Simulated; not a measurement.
# BP (NiAs type): the structure under pressure, part 3 of 4

Aim: for BP (NiAs type), follow the structure under pressure.

DFT LDA, scalar-relativistic, plane waves, PAW.

### 4 Cell and atoms relaxed at 140 GPa

It takes the final geometry of step 3.

input.yaml reads:

```yaml
crystal:
  lattice:
    - [2.6727615148, 0.0, 0.0]
    - [-1.3363807574, 2.31467937, 0.0]
    - [0.0, 0.0, 4.6696795185]
  atoms:
    - { symbol: B, position: [0.0, 0.0, 0.0] }
    - { symbol: B, position: [0.0, 0.0, 0.5] }
    - { symbol: P, position: [0.3333333333, 0.6666666667, 0.25] }
    - { symbol: P, position: [0.6666666667, 0.3333333333, 0.75] }
scf:
  occupations: { method: gaussian, width: 0.1 }
output:
  forces: true
  stress: true
  eigenvalues: true
hamiltonian:
  xc: lda
basis:
  ecutwfc: 560
kpoints:
  mp_grid: { grid: [18, 18, 10] }
relax:
  f_tol: 0.003
  max_steps: 60
  cell: { stress_tol: 0.02, p_target: 140 }
```

On the command line:

```
dft run input.yaml --threads 1 --pin off --max-ram 2867MiB --backend cpu --events-out ev --progress --plain --runs-dir out
```

The program printed:

```text
Engine: dft, x86_64-unknown-linux-gnu
Pseudopotentials: kind: paw
Pseudopotential: B, paw, valence charge 3, recommended cutoff 420 eV (normal), B.paw
Pseudopotential: P, paw, valence charge 5, recommended cutoff 420 eV (normal), P.paw
Functional definition: SPW92
  exchange = slater_x
  correlation = pw_c
Crystal: 4 atoms, lattice volume = 28.889 Å³
Basis set: ecut = 560 eV, 871 PW (Γ)
Bands: 12, of which v1, the nominal top of the filled ones, is band 8 counted from 1 (7 counted from 0)
Symmetry: 24 space group operations
Space group: P63/mmc (ITA 194), of the structure as read, at distance tolerance 3.1e-5 Å
k-points: 222 of 3240
Non-local potential: B, projectors of the file, l = 0: 2, l = 1: 2, l = 2: 1
Non-local potential: P, projectors of the file, l = 0: 2, l = 1: 2, l = 2: 2
PAW form: soft (Blöchl's): semilocal exchange-correlation on the pseudo side does not see the compensation charge
PAW frozen core: B, regenerated for the run's functional, and the local potential with it (the file was generated under x = pbe(κ = 0.804, μ = 0.2195149727645171), c = pbe(β = 0.06672455060314922))
PAW frozen core: P, regenerated for the run's functional, and the local potential with it (the file was generated under x = pbe(κ = 0.804, μ = 0.2195149727645171), c = pbe(β = 0.06672455060314922))
PAW one-centre angular grid: B, 110 points (default); XC on 64 Gauss nodes
PAW one-centre angular grid: P, 110 points (default); XC on 64 Gauss nodes
Initial density: superposition of atomic densities (neutral atoms: chi_scale 0, normalization atom), corrected by the library's trained network
Initial wavefunctions: pseudopotential atomic-orbital guess
Functional: x = slater, c = lda
SCF iter   1: F=—  HF=-1746.054457 eV  |F-HF|=—  |Δ(HF+E_count)|=         —  Δρ=1.82e-2  dr2=7.77e-2  ethr=1.77e-3  ⟨swp⟩=5.4  Hψ=17702  notcnv=0
preconditioner: auto → none  [metal: Δε(μ)=0.020 eV  Ē_g=12.030 eV  σ=0.100 eV  W_gap=0.11  n_scr=2 (ndim 8)  ℏωp=27.6 eV  f_vac=0.000  D(μ)=1.14/eV (n_scr^D=2)  sad-step TF]
SCF iter   2: F=—  HF=-1746.033484 eV  |F-HF|=—  |Δ(HF+E_count)|=   2.10e-2  Δρ=1.08e-2  dr2=2.82e-2  ethr=4.86e-4  ⟨swp⟩=1.0  Hψ=4451  notcnv=0
SCF iter   3: F=—  HF=-1746.022187 eV  |F-HF|=—  |Δ(HF+E_count)|=   1.13e-2  Δρ=5.59e-4  dr2=5.49e-5  ethr=1.76e-4  ⟨swp⟩=2.7  Hψ=4713  notcnv=0
SCF iter   4: F=—  HF=-1746.022171 eV  |F-HF|=—  |Δ(HF+E_count)|=   1.60e-5  Δρ=1.52e-4  dr2=7.05e-6  ethr=3.43e-7  ⟨swp⟩=2.0  Hψ=4366  notcnv=0
iter 5 did not close the SCF: its close was put off for the readings that it lacked (scf_convergence_deferred on its scf_iter line)
SCF iter   5: F=-1746.022168 eV  HF=-1746.022168 eV  |F-HF|=4.78e-8  |Δ(HF+E_count)|=   2.76e-6  Δρ=1.77e-5  dr2=6.93e-8  ethr=4.41e-8  ⟨swp⟩=2.5  Hψ=4295  notcnv=0
SCF iter   6: F=-1746.022168 eV  HF=-1746.022168 eV  |F-HF|=8.32e-11  |Δ(HF+E_count)|=   1.47e-8  Δρ=9.76e-7  dr2=1.51e-10  ethr=4.33e-10  ⟨swp⟩=3.3  Hψ=11667  notcnv=0
SCF 1 converged in 6 iterations: F = -1746.022168 eV  dr2 = 1.51e-10
relax step   1: F+E_penalty+E_count = -1746.02216808 eV  Δ(F+E_penalty+E_count) = +0.000e0 eV  max|allowed force component| = 1.036e-15 eV/Å  Δτ_max = 0.0000 Å  P = +100.004 GPa  Ω = 28.889 Å³  (6 SCF iters, dr2 threshold 1.00e-7 eV, accepted)
Crystal: 4 atoms, lattice volume = 27.576 Å³
Basis set: ecut = 560 eV, 845 PW (Γ)
Initial density: handed on by an earlier stage of this run
Initial wavefunctions: those handed on with the density
iter 1 solved again at ethr=1.49e-4 eV; its pass at ethr=3.10e-3 eV (dr2=2.39e-2 eV) is discarded
SCF iter   1: F=—  HF=-1745.114634 eV  |F-HF|=—  |Δ(HF+E_count)|=         —  Δρ=9.06e-3  dr2=2.38e-2  ethr=1.49e-4  ⟨swp⟩=1.0  Hψ=19427  notcnv=0
preconditioner: auto → none  [metal: Δε(μ)=0.049 eV  Ē_g=12.398 eV  σ=0.100 eV  W_gap=0.26  n_scr=2 (ndim 8)  ℏωp=28.3 eV  f_vac=0.000  D(μ)=1.06/eV (n_scr^D=2)]
SCF iter   2: F=—  HF=-1745.105903 eV  |F-HF|=—  |Δ(HF+E_count)|=   8.73e-3  Δρ=2.56e-3  dr2=1.60e-3  ethr=1.49e-4  ⟨swp⟩=2.5  Hψ=4459  notcnv=0
SCF iter   3: F=—  HF=-1745.105197 eV  |F-HF|=—  |Δ(HF+E_count)|=   7.06e-4  Δρ=3.97e-4  dr2=1.48e-5  ethr=9.97e-6  ⟨swp⟩=2.6  Hψ=4375  notcnv=0
SCF iter   4: F=—  HF=-1745.105187 eV  |F-HF|=—  |Δ(HF+E_count)|=   1.05e-5  Δρ=2.74e-5  dr2=9.67e-8  ethr=9.23e-8  ⟨swp⟩=2.1  Hψ=4073  notcnv=0
iter 5 did not close the SCF: its close was put off for the readings that it lacked (scf_convergence_deferred on its scf_iter line)
SCF iter   5: F=-1745.105187 eV  HF=-1745.105187 eV  |F-HF|=3.72e-10  |Δ(HF+E_count)|=   1.56e-8  Δρ=2.49e-6  dr2=8.54e-10  ethr=6.04e-10  ⟨swp⟩=2.3  Hψ=4279  notcnv=0
SCF iter   6: F=-1745.105187 eV  HF=-1745.105187 eV  |F-HF|=8.41e-12  |Δ(HF+E_count)|=  2.26e-10  Δρ=4.82e-7  dr2=2.31e-11  ethr=5.34e-12  ⟨swp⟩=1.1  Hψ=8184  notcnv=0
the search or the solves at the SCF's close seem to have found levels that the self-consistency loop had missed (the run counts 2). By its estimate they hold under 1e-12 electrons; where the run keeps them, the occupations were computed again with them
SCF 2 converged in 6 iterations: F = -1745.105187 eV  dr2 = 2.31e-11
relax step   2: F+E_penalty+E_count = -1745.10518658 eV  Δ(F+E_penalty+E_count) = +9.170e-1 eV  max|allowed force component| = 2.220e-16 eV/Å  Δτ_max = 0.0000 Å  P = +124.678 GPa  Ω = 27.576 Å³  energy of the carried Pulay correction = +2.320e-4 eV  (6 SCF iters, dr2 threshold 4.00e-7 eV, accepted)
Crystal: 4 atoms, lattice volume = 26.790 Å³
Basis set: ecut = 560 eV, 785 PW (Γ)
iter 1 solved again at ethr=4.97e-5 eV; its pass at ethr=3.10e-3 eV (dr2=7.95e-3 eV) is discarded
SCF iter   1: F=—  HF=-1744.458258 eV  |F-HF|=—  |Δ(HF+E_count)|=         —  Δρ=5.44e-3  dr2=7.94e-3  ethr=4.97e-5  ⟨swp⟩=1.0  Hψ=19312  notcnv=0
preconditioner: auto → none  [metal: Δε(μ)=0.008 eV  Ē_g=12.623 eV  σ=0.100 eV  W_gap=0.05  n_scr=2 (ndim 8)  ℏωp=28.7 eV  f_vac=0.000  D(μ)=0.91/eV (n_scr^D=2)]
SCF iter   2: F=—  HF=-1744.455306 eV  |F-HF|=—  |Δ(HF+E_count)|=   2.95e-3  Δρ=1.59e-3  dr2=5.50e-4  ethr=4.96e-5  ⟨swp⟩=2.5  Hψ=4440  notcnv=0
SCF iter   3: F=—  HF=-1744.455055 eV  |F-HF|=—  |Δ(HF+E_count)|=   2.51e-4  Δρ=2.66e-4  dr2=6.04e-6  ethr=3.44e-6  ⟨swp⟩=2.5  Hψ=4366  notcnv=0
SCF iter   4: F=—  HF=-1744.455051 eV  |F-HF|=—  |Δ(HF+E_count)|=   4.28e-6  Δρ=1.63e-5  dr2=3.77e-8  ethr=3.77e-8  ⟨swp⟩=2.1  Hψ=3920  notcnv=0
iter 5 did not close the SCF: its close was put off for the readings that it lacked (scf_convergence_deferred on its scf_iter line)
SCF iter   5: F=-1744.455051 eV  HF=-1744.455051 eV  |F-HF|=1.65e-10  |Δ(HF+E_count)|=   5.72e-9  Δρ=1.76e-6  dr2=3.81e-10  ethr=2.36e-10  ⟨swp⟩=2.4  Hψ=4302  notcnv=0
SCF iter   6: F=-1744.455051 eV  HF=-1744.455051 eV  |F-HF|=5.00e-12  |Δ(HF+E_count)|=  1.30e-10  Δρ=2.89e-7  dr2=8.50e-12  ethr=2.38e-12  ⟨swp⟩=1.0  Hψ=8101  notcnv=0
the search or the solves at the SCF's close seem to have found levels that the self-consistency loop had missed (the run counts 1). By its estimate they hold under 1e-12 electrons; where the run keeps them, the occupations were computed again with them
SCF 3 converged in 6 iterations: F = -1744.455051 eV  dr2 = 8.50e-12
relax step   3: F+E_penalty+E_count = -1744.45505088 eV  Δ(F+E_penalty+E_count) = +6.501e-1 eV  max|allowed force component| = 5.089e-16 eV/Å  Δτ_max = 0.0000 Å  P = +141.785 GPa  Ω = 26.790 Å³  energy of the carried Pulay correction = +3.762e-4 eV  (6 SCF iters, dr2 threshold 4.00e-7 eV, accepted)
Crystal: 4 atoms, lattice volume = 26.861 Å³
iter 1 solved again at ethr=6.34e-7 eV; its pass at ethr=3.10e-3 eV (dr2=1.02e-4 eV) is discarded
SCF iter   1: F=—  HF=-1744.517898 eV  |F-HF|=—  |Δ(HF+E_count)|=         —  Δρ=6.11e-4  dr2=1.04e-4  ethr=6.34e-7  ⟨swp⟩=1.1  Hψ=16813  notcnv=0
preconditioner: auto → none  [metal: Δε(μ)=0.026 eV  Ē_g=12.601 eV  σ=0.100 eV  W_gap=0.14  n_scr=2 (ndim 8)  ℏωp=28.7 eV  f_vac=0.000  D(μ)=0.90/eV (n_scr^D=2)]
SCF iter   2: F=—  HF=-1744.517860 eV  |F-HF|=—  |Δ(HF+E_count)|=   3.83e-5  Δρ=1.77e-4  dr2=7.37e-6  ethr=6.34e-7  ⟨swp⟩=2.4  Hψ=4445  notcnv=0
iter 3 did not close the SCF: its close was put off for the readings that it lacked (scf_convergence_deferred on its scf_iter line)
SCF iter   3: F=-1744.517857 eV  HF=-1744.517857 eV  |F-HF|=5.19e-8  |Δ(HF+E_count)|=   3.22e-6  Δρ=2.61e-5  dr2=6.57e-8  ethr=4.61e-8  ⟨swp⟩=2.7  Hψ=4436  notcnv=0
iter 4 did not close the SCF: its close was put off for the readings that it lacked (scf_convergence_deferred on its scf_iter line)
SCF iter   4: F=-1744.517857 eV  HF=-1744.517857 eV  |F-HF|=1.08e-10  |Δ(HF+E_count)|=   4.62e-8  Δρ=1.83e-6  dr2=3.56e-10  ethr=4.10e-10  ⟨swp⟩=2.1  Hψ=4165  notcnv=0
iter 5 did not close the SCF: its close was put off for the readings that it lacked (scf_convergence_deferred on its scf_iter line)
SCF iter   5: F=-1744.517857 eV  HF=-1744.517857 eV  |F-HF|=3.64e-12  |Δ(HF+E_count)|=  8.46e-11  Δρ=1.75e-7  dr2=5.05e-12  ethr=2.22e-12  ⟨swp⟩=2.3  Hψ=4350  notcnv=0
SCF iter   6: F=-1744.517857 eV  HF=-1744.517857 eV  |F-HF|=6.82e-13  |Δ(HF+E_count)|=  2.50e-12  Δρ=3.39e-8  dr2=1.26e-13  ethr=1.00e-12  ⟨swp⟩=1.0  Hψ=6216  notcnv=0
SCF 4 converged in 6 iterations: F = -1744.517857 eV  dr2 = 1.26e-13
relax step   4: F+E_penalty+E_count = -1744.51785665 eV  Δ(F+E_penalty+E_count) = -6.281e-2 eV  max|allowed force component| = 4.441e-16 eV/Å  Δτ_max = 0.0000 Å  P = +140.124 GPa  Ω = 26.861 Å³  energy of the carried Pulay correction = +3.630e-4 eV  (6 SCF iters, dr2 threshold 4.00e-7 eV, accepted)
Crystal: 4 atoms, lattice volume = 26.864 Å³
iter 1 solved again at ethr=1.00e-7 eV; its pass at ethr=3.10e-3 eV (dr2=1.60e-5 eV) is discarded
SCF iter   1: F=—  HF=-1744.520584 eV  |F-HF|=—  |Δ(HF+E_count)|=         —  Δρ=2.77e-4  dr2=1.55e-5  ethr=1.00e-7  ⟨swp⟩=2.6  Hψ=18546  notcnv=0
preconditioner: auto → none  [metal: Δε(μ)=0.019 eV  Ē_g=12.598 eV  σ=0.100 eV  W_gap=0.11  n_scr=2 (ndim 8)  ℏωp=28.7 eV  f_vac=0.000  D(μ)=0.92/eV (n_scr^D=2)]
SCF iter   2: F=—  HF=-1744.520579 eV  |F-HF|=—  |Δ(HF+E_count)|=   4.59e-6  Δρ=1.09e-4  dr2=1.74e-6  ethr=9.69e-8  ⟨swp⟩=2.0  Hψ=4301  notcnv=0
iter 3 did not close the SCF: its close was put off for the readings that it lacked (scf_convergence_deferred on its scf_iter line)
SCF iter   3: F=-1744.520579 eV  HF=-1744.520579 eV  |F-HF|=1.80e-9  |Δ(HF+E_count)|=   4.42e-7  Δρ=1.80e-5  dr2=2.83e-8  ethr=1.09e-8  ⟨swp⟩=2.0  Hψ=4360  notcnv=0
iter 4 did not close the SCF: its close was put off for the readings that it lacked (scf_convergence_deferred on its scf_iter line)
SCF iter   4: F=-1744.520579 eV  HF=-1744.520579 eV  |F-HF|=1.41e-11  |Δ(HF+E_count)|=   1.39e-9  Δρ=1.29e-6  dr2=1.56e-10  ethr=1.77e-10  ⟨swp⟩=1.0  Hψ=2665  notcnv=0
iter 5 did not close the SCF: its close was put off for the readings that it lacked (scf_convergence_deferred on its scf_iter line)
SCF iter   5: F=-1744.520579 eV  HF=-1744.520579 eV  |F-HF|=6.82e-13  |Δ(HF+E_count)|=  5.46e-12  Δρ=7.95e-8  dr2=5.94e-13  ethr=1.00e-12  ⟨swp⟩=2.5  Hψ=4449  notcnv=0
SCF iter   6: F=-1744.520579 eV  HF=-1744.520579 eV  |F-HF|=4.55e-13  |Δ(HF+E_count)|=  9.09e-13  Δρ=5.87e-9  dr2=6.62e-15  ethr=1.00e-12  ⟨swp⟩=1.0  Hψ=6216  notcnv=0
SCF 5 converged in 6 iterations: F = -1744.520579 eV  dr2 = 6.62e-15
relax step   5: F+E_penalty+E_count = -1744.52057899 eV  Δ(F+E_penalty+E_count) = -2.722e-3 eV  max|allowed force component| = 2.868e-16 eV/Å  Δτ_max = 0.0000 Å  P = +140.027 GPa  Ω = 26.864 Å³  energy of the carried Pulay correction = +3.626e-4 eV  (6 SCF iters, dr2 threshold 4.00e-7 eV, accepted)
Crystal: 4 atoms, lattice volume = 26.865 Å³
iter 1 solved again at ethr=5.60e-9 eV; its pass at ethr=3.10e-3 eV (dr2=8.96e-7 eV) is discarded
SCF iter   1: F=—  HF=-1744.521277 eV  |F-HF|=—  |Δ(HF+E_count)|=         —  Δρ=6.53e-5  dr2=8.68e-7  ethr=5.60e-9  ⟨swp⟩=2.6  Hψ=18550  notcnv=0
preconditioner: auto → none  [metal: Δε(μ)=0.030 eV  Ē_g=12.598 eV  σ=0.100 eV  W_gap=0.16  n_scr=2 (ndim 8)  ℏωp=28.7 eV  f_vac=0.000  D(μ)=0.93/eV (n_scr^D=2)]
SCF iter   2: F=—  HF=-1744.521277 eV  |F-HF|=—  |Δ(HF+E_count)|=   2.58e-7  Δρ=2.57e-5  dr2=9.62e-8  ethr=5.42e-9  ⟨swp⟩=2.1  Hψ=4309  notcnv=0
iter 3 did not close the SCF: its close was put off for the readings that it lacked (scf_convergence_deferred on its scf_iter line)
SCF iter   3: F=-1744.521277 eV  HF=-1744.521277 eV  |F-HF|=1.07e-10  |Δ(HF+E_count)|=   2.46e-8  Δρ=4.26e-6  dr2=1.59e-9  ethr=6.01e-10  ⟨swp⟩=2.0  Hψ=4363  notcnv=0
iter 4 did not close the SCF: its close was put off for the readings that it lacked (scf_convergence_deferred on its scf_iter line)
SCF iter   4: F=-1744.521277 eV  HF=-1744.521277 eV  |F-HF|=9.09e-13  |Δ(HF+E_count)|=  9.09e-11  Δρ=2.99e-7  dr2=8.37e-12  ethr=9.94e-12  ⟨swp⟩=1.0  Hψ=2665  notcnv=0
iter 5 did not close the SCF: its close was put off for the readings that it lacked (scf_convergence_deferred on its scf_iter line)
SCF iter   5: F=-1744.521277 eV  HF=-1744.521277 eV  |F-HF|=4.55e-13  |Δ(HF+E_count)|=  9.09e-13  Δρ=1.73e-8  dr2=2.79e-14  ethr=1.00e-12  ⟨swp⟩=1.0  Hψ=2664  notcnv=0
iter 6 did not close the SCF: its close was put off for the readings that it lacked (scf_convergence_deferred on its scf_iter line)
SCF iter   6: F=-1744.521277 eV  HF=-1744.521277 eV  |F-HF|=1.36e-12  |Δ(HF+E_count)|=  9.09e-13  Δρ=3.67e-9  dr2=2.11e-15  ethr=1.00e-12  ⟨swp⟩=1.0  Hψ=2664  notcnv=0
SCF iter   7: F=-1744.521277 eV  HF=-1744.521277 eV  |F-HF|=2.27e-13  |Δ(HF+E_count)|=  4.55e-13  Δρ=3.70e-10  dr2=2.73e-17  ethr=1.00e-12  ⟨swp⟩=1.0  Hψ=6216  notcnv=0
SCF 6 converged in 7 iterations: F = -1744.521277 eV  dr2 = 2.73e-17
relax step   6: F+E_penalty+E_count = -1744.52127690 eV  Δ(F+E_penalty+E_count) = -6.979e-4 eV  max|allowed force component| = 4.256e-16 eV/Å  Δτ_max = 0.0000 Å  P = +140.002 GPa  Ω = 26.865 Å³  energy of the carried Pulay correction = +3.624e-4 eV  (7 SCF iters, dr2 threshold 3.99e-8 eV, accepted)
Initial wavefunctions: pseudopotential atomic-orbital guess (no wavefunctions were taken with the density)
iter 1 solved again at ethr=9.70e-8 eV; its pass at ethr=3.10e-3 eV (dr2=1.55e-5 eV) is discarded
SCF iter   1: F=—  HF=-1744.520894 eV  |F-HF|=—  |Δ(HF+E_count)|=         —  Δρ=6.51e-5  dr2=8.27e-8  ethr=9.70e-8  ⟨swp⟩=3.0  Hψ=25998  notcnv=0
SCF iter   2: F=—  HF=-1744.520895 eV  |F-HF|=—  |Δ(HF+E_count)|=   6.38e-7  Δρ=3.28e-5  dr2=2.10e-8  ethr=5.17e-10  ⟨swp⟩=1.4  Hψ=2892  notcnv=0
SCF iter   3: F=—  HF=-1744.520895 eV  |F-HF|=—  |Δ(HF+E_count)|=   6.66e-8  Δρ=2.82e-7  dr2=1.64e-11  ethr=1.31e-10  ⟨swp⟩=1.7  Hψ=3712  notcnv=0
iter 4 did not close the SCF: its close was put off for the readings that it lacked (scf_convergence_deferred on its scf_iter line)
SCF iter   4: F=-1744.520895 eV  HF=-1744.520895 eV  |F-HF|=0.00e0  |Δ(HF+E_count)|=  2.96e-12  Δρ=4.12e-8  dr2=2.26e-13  ethr=1.00e-12  ⟨swp⟩=1.4  Hψ=3071  notcnv=0
iter 5 did not close the SCF: its close was put off for the readings that it lacked (scf_convergence_deferred on its scf_iter line)
SCF iter   5: F=-1744.520895 eV  HF=-1744.520895 eV  |F-HF|=6.82e-13  |Δ(HF+E_count)|=  4.55e-13  Δρ=9.47e-9  dr2=8.37e-15  ethr=1.00e-12  ⟨swp⟩=1.0  Hψ=2664  notcnv=0
iter 6 did not close the SCF: its close was put off for the readings that it lacked (scf_convergence_deferred on its scf_iter line)
SCF iter   6: F=-1744.520895 eV  HF=-1744.520895 eV  |F-HF|=4.55e-13  |Δ(HF+E_count)|=  4.55e-13  Δρ=2.37e-9  dr2=6.34e-16  ethr=1.00e-12  ⟨swp⟩=1.0  Hψ=2664  notcnv=0
iter 7 did not close the SCF: its close was put off for the readings that it lacked (scf_convergence_deferred on its scf_iter line)
SCF iter   7: F=-1744.520895 eV  HF=-1744.520895 eV  |F-HF|=4.55e-13  |Δ(HF+E_count)|=  4.55e-13  Δρ=6.00e-10  dr2=3.64e-17  ethr=1.00e-12  ⟨swp⟩=1.0  Hψ=2664  notcnv=0
SCF iter   8: F=-1744.520895 eV  HF=-1744.520895 eV  |F-HF|=4.55e-13  |Δ(HF+E_count)|=    0.00e0  Δρ=9.68e-11  dr2=9.50e-19  ethr=1.00e-12  ⟨swp⟩=1.7  Hψ=6778  notcnv=0
SCF 7 converged in 8 iterations: F = -1744.520895 eV  dr2 = 9.50e-19
relax step   7: F+E_penalty+E_count = -1744.52089481 eV  Δ(F+E_penalty+E_count) = +3.821e-4 eV  max|allowed force component| = 3.608e-16 eV/Å  Δτ_max = 0.0000 Å  P = +140.005 GPa  Ω = 26.865 Å³  stress off target by 1.32e-2 GPa  SCF on the basis re-selected at this cell (its energy is not comparable with the rows above)  (8 SCF iters)
basis re-selected at this cell: Δ(F+E_penalty+E_count) = +3.821e-4 eV, ΔP = +0.003 GPa vs the last step (what re-selecting the basis moved, of the pressure what is left beyond the Pulay correction that the steps carried, after the strain that the cell walked since its last selection, with what the two solves' SCF thresholds leave and, on support functions, any second-order correction that the steps lacked; it is no measure of the basis error at this ecutwfc). The dense FFT grid was sized anew with the basis: this SCF ran on 24×24×36 points, the steps before it on 24×24×40, so part of this shift can come from that change (see relax.cell in the input reference). This SCF's stress stands 1.32e-2 GPa from its target on what of the cell is left free (relax.cell.stress_tol is 2.00e-2 GPa) and its largest allowed force component is 3.61e-16 eV/Å (relax.f_tol is 3.00e-3 eV/Å): within both
SCF converged after 8 iterations
Free energy (F): -1744.520895 eV
Harris-Foulkes:  -1744.520895 eV  (|F-HF|=4.55e-13)
Internal energy: -1744.516262 eV  (E = F + TS)
E sigma→0 (E₀):  -1744.518578 eV
Entropy (-TS):   -0.004633 eV (-1.158 meV/atom)
Fermi energy:    18.950275 eV
--- Per-component energies (eV) ---
  E_band       = 165.893575
  E_kinetic    = 292.628360
  E_local      = 7.261236  (includes V_loc(G=0)·N_el)
  E_nonlocal   = 100.245860
  E_hartree    = 6.375998
  E_xc         = -205.545571
  E_vxc        = -222.627211  (∫ρ·V_xc dr)
  E_paw        = -1227.153533  (= ΣΔE_a)
  E_vpaw       = -24.366664  (= ΣTr[D̂ρ^β])
  E_aug_tail   = -0.000003  (compensation charges beyond the density's cutoff)
  E_ewald      = -718.654980
  E_core_change = 0.326372  (= ΣΔE_core)
  E_smearing   = -0.004633  (= −TS)
  E_closure    = -0.000000  (closes the sum)
  Σ components = -1744.520895   (vs F -1744.520895, Δ=0.00e0)
--- Forces (eV/Å), atoms counted from 1 ---
  atom   1  B      0.00000000    -0.00000000     0.00000000
  atom   2  B      0.00000000    -0.00000000     0.00000000
  atom   3  P     -0.00000000     0.00000000     0.00000000
  atom   4  P      0.00000000    -0.00000000     0.00000000
  max |Σ_I F_I| component: 3.70e-17 eV/Å
--- Stress (GPa, compression-positive) ---
      140.001508      -0.000000       0.000000
        0.000000     140.001508       0.000000
        0.000000       0.000000     140.013220
  P = ⅓ Tr σ = 140.0054 GPa (1400.054 kbar)
--- Band table (eV; the first three rows and the last of 222) ---
  k-point 0: bands = ["-2.6934", "2.3802", "4.4854", "17.9791", "18.3561", "18.3561", "22.5257", "22.5257", "22.8941", "22.8941", "24.2555", "27.8074"]
  k-point 1: bands = ["-2.6329", "1.8967", "5.0803", "17.3425", "18.4150", "18.4150", "22.2310", "22.2310", "23.0513", "23.0513", "24.8877", "27.4309"]
  k-point 2: bands = ["-2.4517", "1.0480", "6.2623", "15.9120", "18.5908", "18.5908", "21.6647", "21.6647", "23.3012", "23.3012", "26.2525", "26.6863"]
  k-point 221: bands = ["6.8861", "6.8861", "7.0889", "7.0889", "7.8571", "7.8571", "18.3939", "18.3939", "18.8868", "18.8868", "21.7611", "21.7611"]
--- Relaxed structure (6 steps of the walk, 6 accepted, 1 SCFs on fresh bases) ---
  F+E_penalty+E_count = -1744.52089481 eV   max|allowed force component| = 3.608e-16 eV/Å   (the final SCF, on the basis selected at the relaxed cell)
  cell:  # Å, volume = 26.8651 Å³
    - [2.593818959055819, 0.0, 0.0]
    - [-1.2969094795279095, 2.246313111360048, 0.0]
    - [0.0, 0.0, 4.610825942002245]
  atoms:
    - { symbol: B, position: [-7.578330024758476e-34, -4.693284406118489e-34, 0.0] }
    - { symbol: B, position: [-8.320885944503695e-34, -4.797290708747154e-34, 0.5] }
    - { symbol: P, position: [0.33333333333333337, 0.6666666666666669, 0.25] }
    - { symbol: P, position: [0.6666666666666667, 0.33333333333333337, 0.7499999999999999] }
```

Run time: 58 s. Hardware: 1 thread of Intel Xeon at 2.30GHz, shared host; peak memory 0.47 GiB.

Step by step:

```csv
step,E - E(step 1) (eV/cell),largest force component (eV/Å),pressure (GPa),volume (Å³)
1,0.0000,0.0000,100.00,28.89
2,0.9170,0.0000,124.68,27.58
3,1.5671,0.0000,141.79,26.79
4,1.5043,0.0000,140.12,26.86
5,1.5016,0.0000,140.03,26.86
6,1.5009,0.0000,140.00,26.87
7,1.5013,0.0000,140.01,26.87
```

Step 1 is the start. Step 7 repeats the geometry before it on a plane-wave basis chosen anew for that cell, so its energy need not be comparable with the rows above.

«Before» is this run's own start.

|  | before | after | change |
| --- | --- | --- | --- |
| a (Å) | 2.673 | 2.594 | -3.0 % |
| b (Å) | 2.673 | 2.594 | -3.0 % |
| c (Å) | 4.670 | 4.611 | -1.3 % |
| volume (Å³/atom) | 7.22 | 6.72 | -7.0 % |
| shortest distance (Å) | 1.935 | 1.890 | -2.3 % |
| space group (0.01 Å) | P6_3/mmc | P6_3/mmc | same |

The run keeps the 24 symmetry operations of the start, so it could not have lowered the symmetry.

(Part 3 of 4 ends here.)
